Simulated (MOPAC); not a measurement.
# C3H8Si (SMILES C/C=C/[SiH3]): a chain of runs

We compute a structure relaxation (singlet C3H8Si, PM6-D3H4), then vibrational wavenumbers (singlet C3H8Si, PM6-D3H4), then energy and one-electron properties (singlet C3H8Si, PM6-D3H4), then the energy (triplet C3H8Si, PM6-D3H4), then a geometry optimisation (triplet C3H8Si, PM6-D3H4) of C3H8Si. 

Program for the calculation: MOPAC 23.2.5.

4 further runs of the same task are left out: 2 that didn't finish, 2 set aside as unsound or not needed.

### Step 1. The molecule

The species is C3H8Si (12 atoms), meant as a singlet with charge 0. SMILES: `C/C=C/[SiH3]`. All atoms were displaced at random from a relaxed shape. The run starts from this shape.

Bond lengths: C1–C2 1.514 Å, C2–C3 1.256 Å, C3–Si4 1.956 Å, C1–H5 1.029 Å, C1–H6 1.092 Å, C1–H7 1.132 Å, C2–H8 1.107 Å, C3–H9 1.139 Å, Si4–H10 1.489 Å, Si4–H11 1.400 Å, Si4–H12 1.385 Å. Some angles: C1–C2–C3 121.4°, C2–C3–Si4 120.9°, C1–C2–H8 110.7°, C3–C2–H8 127.8°, C2–C1–H5 114.2°, C2–C1–H6 111.6°, C2–C1–H7 111.7°, C2–C3–H9 124.5°, Si4–C3–H9 114.6°, C3–Si4–H10 109.5°.

### Step 2. A structure relaxation at PM6-D3H4 (run 1)

The input, mol.mop:

```
CYCLES=300 EF GNORM=0.1 PM6-D3H4 AUX(PRECISION=6) THREADS=1


C     0.000000  0    0.000000  0    0.000000  0   0   0   0
C     1.513948  1    0.000000  0    0.000000  0   1   0   0
C     1.255548  1  121.376450  1    0.000000  0   2   1   0
Si    1.955710  1  120.876270  1 -177.315700  1   3   2   1
H     1.029142  1  114.248200  1  115.605460  1   1   2   3
H     1.092463  1  110.218050  1 -126.615900  1   1   5   2
H     1.131890  1  104.456920  1 -111.050250  1   1   5   6
H     1.106633  1  127.759590  1   -2.118630  1   2   3   4
H     1.138880  1  124.539340  1  177.418220  1   3   2   8
H     1.489118  1  109.520700  1   60.575000  1   4   3   9
H     1.399831  1  108.237730  1 -119.106230  1   4  10   3
H     1.385350  1  114.000940  1  117.703300  1   4  11  10
```

Command:

```console
$ mopac mol.mop
```

mol.out:

```text
MOPAC v23.2.5
PM6-D3H4 CALCULATION RESULTS
[...]
 *  GNORM      - EXIT WHEN GRADIENT NORM DROPS BELOW 0.100
[...]
           Empirical Formula: C3 H8 Si  =    12 atoms
      MOLECULAR POINT GROUP   :   Cs
[...]
 CYCLE:     1 TIME:   0.008 TIME LEFT:  2.00D  GRAD.:   277.718 HEAT:  33.06814
[...]
 CYCLE:    26 TIME:   0.004 TIME LEFT:  2.00D  GRAD.:     0.098 HEAT:  7.624606
[...]
     SCF FIELD WAS ACHIEVED
[...]
          FINAL HEAT OF FORMATION =          7.62461 KCAL/MOL =      31.90135 KJ/MOL
          COSMO AREA              =        131.21 SQUARE ANGSTROMS
          COSMO VOLUME            =        121.17 CUBIC ANGSTROMS
          GRADIENT NORM           =          0.09803          =       0.02830 PER ATOM
          IONIZATION POTENTIAL    =         10.003623 EV
          HOMO LUMO ENERGIES (EV) =        -10.004  0.615
          NO. OF FILLED LEVELS    =         12
          MOLECULAR WEIGHT        =         72.1817         POINT GROUP:  Cs
[...]
              NET ATOMIC CHARGES AND DIPOLE CONTRIBUTIONS
  ATOM NO.   TYPE          CHARGE      No. of ELECS.   s-Pop       p-Pop       d-Pop
    1          C          -0.516401        4.5164     1.09398     3.42242
    2          C           0.080764        3.9192     1.10657     2.81266
    3          C          -0.562575        4.5626     1.12997     3.43261
    4         Si           0.205325        3.7947     1.20747     1.99354     0.59366
    5          H           0.168565        0.8314     0.83143
    6          H           0.167235        0.8328     0.83276
    7          H           0.167205        0.8328     0.83280
    8          H           0.119012        0.8810     0.88099
    9          H           0.182952        0.8170     0.81705
   10          H          -0.002298        1.0023     1.00230
   11          H          -0.007450        1.0075     1.00745
   12          H          -0.002335        1.0023     1.00233
 DIPOLE           X         Y         Z       TOTAL
 POINT-CHG.    -0.002    -0.599    -0.017     0.599
 HYBRID        -1.347    -0.018     0.004     1.347
 SUM           -1.349    -0.616    -0.013     1.483
[...]
 * JOB ENDED NORMALLY *
[...]
```

Run time: 0.12 s. Hardware: 1 thread of Arm Neoverse N1, shared host.

Step by step:

| step | energy from the first frame kept (eV) |
| --- | --- |
| 0 | 0.0000 |
| 2 | -0.8960 |
| 4 | -1.0609 |
| 6 | -1.0926 |
| 8 | -1.1009 |
| 10 | -1.1031 |
| 12 | -1.1033 |
| 14 | -1.1033 |
| 16 | -1.1033 |
| 18 | -1.1033 |
| 20 | -1.1033 |
| 22 | -1.1033 |
| 24 | -1.1033 |
| 25 | -1.1033 |

After the run. Bond lengths: C1–C2 1.497 Å, C2–C3 1.335 Å, C3–Si4 1.844 Å, C1–H5 1.116 Å, C1–H6 1.116 Å, C1–H7 1.114 Å, C2–H8 1.097 Å, C3–H9 1.103 Å, Si4–H10 1.485 Å, Si4–H11 1.484 Å, Si4–H12 1.485 Å. Some angles: C1–C2–C3 124.3°, C2–C3–Si4 127.1°, C1–C2–H8 113.6°, C3–C2–H8 122.1°, C2–C1–H5 109.4°, C2–C1–H6 109.7°, C2–C1–H7 111.7°, C2–C3–H9 120.0°, Si4–C3–H9 112.9°, C3–Si4–H10 109.5°.

### Step 3. Vibrational wavenumbers at PM6-D3H4 (run 2)

The input, mol.mop:

```
PM6-D3H4 ISOTOPE THERMO(200,400,100) FORCE AUX(PRECISION=6) THREADS=1

CC=C[SiH3]
C 0.000000 1 0.000000 1 0.000000 1
C 1.496702 1 0.000000 1 0.000000 1
C 2.249941 1 1.102505 1 0.000000 1
Si 4.092272 1 1.191550 1 -0.008045 1
H -0.370078 1 -0.476771 1 -0.938889 1
H -0.375481 1 -0.583338 1 0.873687 1
H -0.412516 1 1.033327 1 0.059267 1
H 1.935226 1 -1.005596 1 -0.002202 1
H 1.772370 1 2.096281 1 0.002834 1
H 4.558387 1 1.926574 1 1.195000 1
H 4.707757 1 -0.158935 1 -0.013396 1
H 4.545912 1 1.930594 1 -1.213485 1
```

Command:

```console
$ mopac mol.mop
```

mol.out:

```text
MOPAC v23.2.5
PM6-D3H4 CALCULATION RESULTS
[...]
           Empirical Formula: C3 H8 Si  =    12 atoms
      MOLECULAR POINT GROUP   :   Cs
[...]
 DIPOLE           X         Y         Z       TOTAL
 POINT-CHG.    -0.002    -0.599    -0.017     0.599
 HYBRID        -1.347    -0.018     0.004     1.347
 SUM           -1.349    -0.616    -0.013     1.483
          GRADIENT NORM =   0.16872
[...]
          ZERO POINT ENERGY      56.314 KCAL/MOL
[...]
 FREQUENCY            72.15         Si 4 -- H 10         +23.0% (469.8%)      0.6%
[...]
 FREQUENCY           159.35         C  1 -- C  2         +26.8% (318.2%)      0.0%
[...]
 FREQUENCY          2655.08         C  1 -- H  7         +61.6% ( 81.5%)     99.2%
[...]
 FREQUENCY          2708.53         C  3 -- H  9         +71.9% ( 86.0%)     99.9%
[...]
 FREQUENCY          2731.78         C  2 -- H  8         +70.7% ( 84.6%)     99.9%
[...]
 FREQUENCY          2833.48         C  1 -- H  7         +36.7% ( 56.9%)     97.8%
[...]
   TEMP. (K)   PARTITION FUNCTION   H.O.F.    ENTHALPY  HEAT CAPACITY ENTROPY
                                   KCAL/MOL   CAL/MOLE    CAL/K/MOL  CAL/K/MOL
 298.00  VIB.     0.1713D+02                  2130.1684    15.4818    12.7937
         ROT.     0.7284D+05                   888.2803     2.9808    25.2296
         INT.     0.1248D+07                  3018.4487    18.4626    38.0232
         TRA.     0.5929D+27                  1480.4672     4.9680    38.7441
         TOT.                        7.625    4498.9159    23.4307    76.7673
 200.00  VIB.     0.5425D+01                   905.6328     9.6093     7.8887
         ROT.     0.4005D+05                   596.1613     2.9808    24.0409
[...]
           FORCE CONSTANT IN CARTESIAN COORDINATES (Millidynes/A)
    ATOM   CHEMICAL       X               Y               Z
   NUMBER   SYMBOL  FORCE CONSTANT  FORCE CONSTANT  FORCE CONSTANT
      1       C        7.458577        6.363108        5.944672
      2       C        9.621943       11.371612        2.484232
      3       C        8.354580       10.550144        1.732774
      4      Si        5.401577        4.547529        4.389514
      5       H        1.177263        1.453723        2.952721
      6       H        1.166782        1.462213        2.954711
      7       H        1.244347        3.651078        0.657438
      8       H        1.409423        3.653828        0.366332
      9       H        1.270075        3.538634        0.339243
     10       H        0.524764        0.850827        1.794413
[...]
 * JOB ENDED NORMALLY *
[...]
```

Run time: 0.3 s. Hardware: 1 thread of Arm Neoverse N1, shared host.

### Step 4. Energy and one-electron properties at PM6-D3H4 (run 3)

The input, run.mop:

```
PM6-D3H4 SUPER 1SCF DISP AUX(PRECISION=6) T=10M THREADS=1
C3H8Si properties

C      0.000000 1     0.000000 1     0.000000 1
C      1.496702 1     0.000000 1     0.000000 1
C      2.249941 1     1.102505 1     0.000000 1
Si     4.092272 1     1.191550 1    -0.008045 1
H     -0.370078 1    -0.476771 1    -0.938889 1
H     -0.375481 1    -0.583338 1     0.873687 1
H     -0.412516 1     1.033327 1     0.059267 1
H      1.935226 1    -1.005596 1    -0.002202 1
H      1.772370 1     2.096281 1     0.002834 1
H      4.558387 1     1.926574 1     1.195000 1
H      4.707757 1    -0.158935 1    -0.013396 1
H      4.545912 1     1.930594 1    -1.213485 1
```

Command:

```console
$ mopac run.mop
```

run.out:

```text
MOPAC v23.2.5
PM6-D3H4 CALCULATION RESULTS
[...]
           Empirical Formula: C3 H8 Si  =    12 atoms
      MOLECULAR POINT GROUP   :   Cs
[...]
     SCF FIELD WAS ACHIEVED
[...]
                              SUM =          7.62460 KCAL/MOL = FINAL HEAT OF FORMATION
          TOTAL ENERGY            =       -548.88151 EV
          ELECTRONIC ENERGY       =      -1952.96330 EV
          CORE-CORE REPULSION     =       1404.08179 EV
          COSMO AREA              =        131.21 SQUARE ANGSTROMS
          COSMO VOLUME            =        121.17 CUBIC ANGSTROMS
          IONIZATION POTENTIAL    =         10.003625 EV
          HOMO LUMO ENERGIES (EV) =        -10.004  0.615
          NO. OF FILLED LEVELS    =         12
          MOLECULAR WEIGHT        =         72.1817         POINT GROUP:  Cs
[...]
              NET ATOMIC CHARGES AND DIPOLE CONTRIBUTIONS
  ATOM NO.   TYPE          CHARGE      No. of ELECS.   s-Pop       p-Pop       d-Pop
    1          C          -0.516391        4.5164     1.09398     3.42241
    2          C           0.080753        3.9192     1.10658     2.81267
    3          C          -0.562567        4.5626     1.12998     3.43259
    4         Si           0.205335        3.7947     1.20747     1.99351     0.59368
    5          H           0.168560        0.8314     0.83144
    6          H           0.167231        0.8328     0.83277
    7          H           0.167202        0.8328     0.83280
    8          H           0.119013        0.8810     0.88099
    9          H           0.182947        0.8171     0.81705
   10          H          -0.002298        1.0023     1.00230
   11          H          -0.007451        1.0075     1.00745
   12          H          -0.002334        1.0023     1.00233
 DIPOLE           X         Y         Z       TOTAL
 POINT-CHG.    -0.002    -0.599    -0.017     0.599
 HYBRID        -1.347    -0.018     0.004     1.347
 SUM           -1.349    -0.616    -0.013     1.483
[...]
 * JOB ENDED NORMALLY *
[...]
```

It took 0.04 s on 1 thread of Arm Neoverse N1, shared host.

Atomic charges (e):

| atom | program's own |
| --- | --- |
| C1 | -0.516 |
| C2 | +0.081 |
| C3 | -0.563 |
| Si4 | +0.205 |
| H5 | +0.169 |
| H6 | +0.167 |
| H7 | +0.167 |
| H8 | +0.119 |
| H9 | +0.183 |
| H10 | -0.002 |
| H11 | -0.007 |
| H12 | -0.002 |

### Step 5. The triplet: a single-point energy at PM6-D3H4 (run 4)

The input, c3h8si.mop:

```
PM6-D3H4 TRIPLET CHARGE=0 UHF DISP 1SCF AUX(PRECISION=6) THREADS=1
C3H8Si

C      0.000000 +1     0.000000 +1     0.000000 +1
C      1.496702 +1     0.000000 +1     0.000000 +1
C      2.249941 +1     1.102505 +1     0.000000 +1
Si     4.092272 +1     1.191550 +1    -0.008045 +1
H     -0.370078 +1    -0.476771 +1    -0.938889 +1
H     -0.375481 +1    -0.583338 +1     0.873687 +1
H     -0.412516 +1     1.033327 +1     0.059267 +1
H      1.935226 +1    -1.005596 +1    -0.002202 +1
H      1.772370 +1     2.096281 +1     0.002834 +1
H      4.558387 +1     1.926574 +1     1.195000 +1
H      4.707757 +1    -0.158935 +1    -0.013396 +1
H      4.545912 +1     1.930594 +1    -1.213485 +1
```

Command:

```console
$ mopac c3h8si.mop
```

c3h8si.out:

```text
MOPAC v23.2.5
PM6-D3H4 CALCULATION RESULTS
[...]
           Empirical Formula: C3 H8 Si  =    12 atoms
      MOLECULAR POINT GROUP   :   Cs
[...]
     SCF FIELD WAS ACHIEVED
[...]
                              SUM =         63.79243 KCAL/MOL = FINAL HEAT OF FORMATION
          TOTAL ENERGY            =       -546.44585 EV
          ELECTRONIC ENERGY       =      -1950.52764 EV
          CORE-CORE REPULSION     =       1404.08179 EV
          COSMO AREA              =        131.21 SQUARE ANGSTROMS
          COSMO VOLUME            =        121.17 CUBIC ANGSTROMS
          IONIZATION POTENTIAL    =          7.743421 EV
          ALPHA SOMO LUMO (EV)    =         -7.743  0.469
          BETA  SOMO LUMO (EV)    =        -10.482 -1.638
          NO. OF ALPHA ELECTRONS  =         13
          NO. OF BETA  ELECTRONS  =         11
          MOLECULAR WEIGHT        =         72.1817         POINT GROUP:  Cs
[...]
              NET ATOMIC CHARGES AND DIPOLE CONTRIBUTIONS
  ATOM NO.   TYPE          CHARGE      No. of ELECS.   s-Pop       p-Pop       d-Pop
    1          C          -0.465540        4.4655     1.08952     3.37602
    2          C          -0.121299        4.1213     1.09521     3.02609
    3          C          -0.390577        4.3906     1.14353     3.24705
    4         Si           0.214763        3.7852     1.20742     1.98762     0.59019
    5          H           0.164293        0.8357     0.83571
    6          H           0.162744        0.8373     0.83726
    7          H           0.153755        0.8462     0.84624
    8          H           0.132693        0.8673     0.86731
    9          H           0.166365        0.8336     0.83364
   10          H          -0.003453        1.0035     1.00345
   11          H          -0.010257        1.0103     1.01026
   12          H          -0.003486        1.0035     1.00349
 DIPOLE           X         Y         Z       TOTAL
 POINT-CHG.     0.504     0.069    -0.020     0.509
 HYBRID        -1.243     0.005     0.005     1.243
 SUM           -0.739     0.075    -0.016     0.743
[...]
                    (S**2)  =    2.006447
[...]
 * JOB ENDED NORMALLY *
[...]
```

Wall time 0.04 s (1 thread of Arm Neoverse N1, shared host).

### Step 6. The triplet: a structure relaxation at PM6-D3H4 (run 5)

The input, c3h8si.mop:

```
pm6-d3h4 triplet cycles=200 uhf gnorm=0.1 aux(precision=9) threads=1
C3H8Si, PM6-D3H4

C 0.000000 1 0.000000 1 0.000000 1
C 1.496702 1 0.000000 1 0.000000 1
C 2.249941 1 1.102505 1 0.000000 1
Si 4.092272 1 1.191550 1 -0.008045 1
H -0.370078 1 -0.476771 1 -0.938889 1
H -0.375481 1 -0.583338 1 0.873687 1
H -0.412516 1 1.033327 1 0.059267 1
H 1.935226 1 -1.005596 1 -0.002202 1
H 1.772370 1 2.096281 1 0.002834 1
H 4.558387 1 1.926574 1 1.195000 1
H 4.707757 1 -0.158935 1 -0.013396 1
H 4.545912 1 1.930594 1 -1.213485 1
```

Command:

```console
$ mopac c3h8si.mop
```

c3h8si.out:

```text
MOPAC v23.2.5
PM6-D3H4 CALCULATION RESULTS

 *  PM6-D3H4   - CORRECT DISPERSION AND HYDROGEN BOND TERMS USING THE D3H4 METHOD
 *  TRIPLET    - SPIN STATE DEFINED AS A TRIPLET
 *  UHF        - UNRESTRICTED HARTREE-FOCK CALCULATION
 *  THREADS=1  - MULTI-THREADING NOT USED
 *  CYCLES=    - DO A MAXIMUM OF 200 STEPS
 *  GNORM      - EXIT WHEN GRADIENT NORM DROPS BELOW 0.100
 *  AUX        - OUTPUT AUXILIARY INFORMATION
pm6-d3h4 triplet cycles=200 uhf gnorm=0.1 aux(precision=9) threads=1
 C3H8Si, PM6-D3H4

   ATOM   CHEMICAL          X               Y               Z
  NUMBER   SYMBOL      (ANGSTROMS)     (ANGSTROMS)     (ANGSTROMS)

[... 51 lines left out ...]
          EXCESS NUMBER OF OPTIMIZATION CYCLES

          CURRENT VALUE OF GRADIENT NORM =    6.546963

          CURRENT VALUE OF GEOMETRY

 pm6-d3h4 triplet cycles=200 uhf gnorm=0.1 aux(precision=9) threads=1
 C3H8Si, PM6-D3H4

  C     0.28475680 +1   0.01184557 +1  -0.43722052 +1
  C     1.37534703 +1   0.03556335 +1   0.56126085 +1
  C     2.31273171 +1   1.10452673 +1   0.64126981 +1
[... 8 lines of this table left out ...]
  H     3.68230058 +1   1.93835954 +1  -1.53260908 +1

 *                                                                            *
 *     Error and normal termination messages reported in this calculation     *
 *                                                                            *
 * EXCESS NUMBER OF OPTIMIZATION CYCLES                                       *
 * JOB ENDED NORMALLY                                                         *
 *                                                                            *

 TOTAL JOB TIME:             0.90 SECONDS

 == MOPAC DONE ==
```

It took 0.93 s on 1 thread of Arm Neoverse N1, shared host.

The run stopped without converging.

### Step 7. Results

```
                                        quantity                      value
                  run 1, PM6-D3H4: dipole moment                     1.48 D
                    run 1, PM6-D3H4: HOMO energy                  -10.00 eV
                    run 1, PM6-D3H4: LUMO energy                    0.61 eV
                  run 1, PM6-D3H4: HOMO–LUMO gap                   10.62 eV
              run 1, PM6-D3H4: heat of formation               7.6 kcal/mol
     run 2, PM6-D3H4: lowest harmonic wavenumber                    72 cm⁻¹
    run 2, PM6-D3H4: highest harmonic wavenumber                  2833 cm⁻¹
              run 2, PM6-D3H4: zero-point energy               235.6 kJ/mol
                   run 3, PM6-D3H4: total energy               -20.17102 Eh
              run 3, PM6-D3H4: dispersion energy               -3.36 kJ/mol
                    triplet, run 4: total energy               -20.08151 Eh
                   triplet, run 4: dipole moment                     0.74 D
      triplet, run 4: HOMO energy (over α and β)                   -7.74 eV
      triplet, run 4: LUMO energy (over α and β)                   -1.64 eV
               triplet, run 4: dispersion energy               -3.36 kJ/mol
               triplet, run 4: heat of formation              63.8 kcal/mol
                            triplet, run 4: ⟨S²⟩                      2.006
                                  triplet, run 5  no result (not converged)
vertical energy of the triplet above the singlet                   2.436 eV
```

What this shows: At this shape the triplet lies 2.44 eV (235 kJ/mol) above the singlet. The optimisation (run 1, PM6-D3H4) took 25 steps and changed the energy by -1.103 eV. All 30 modes (run 2, PM6-D3H4) are real, so the shape is a minimum at this level. 
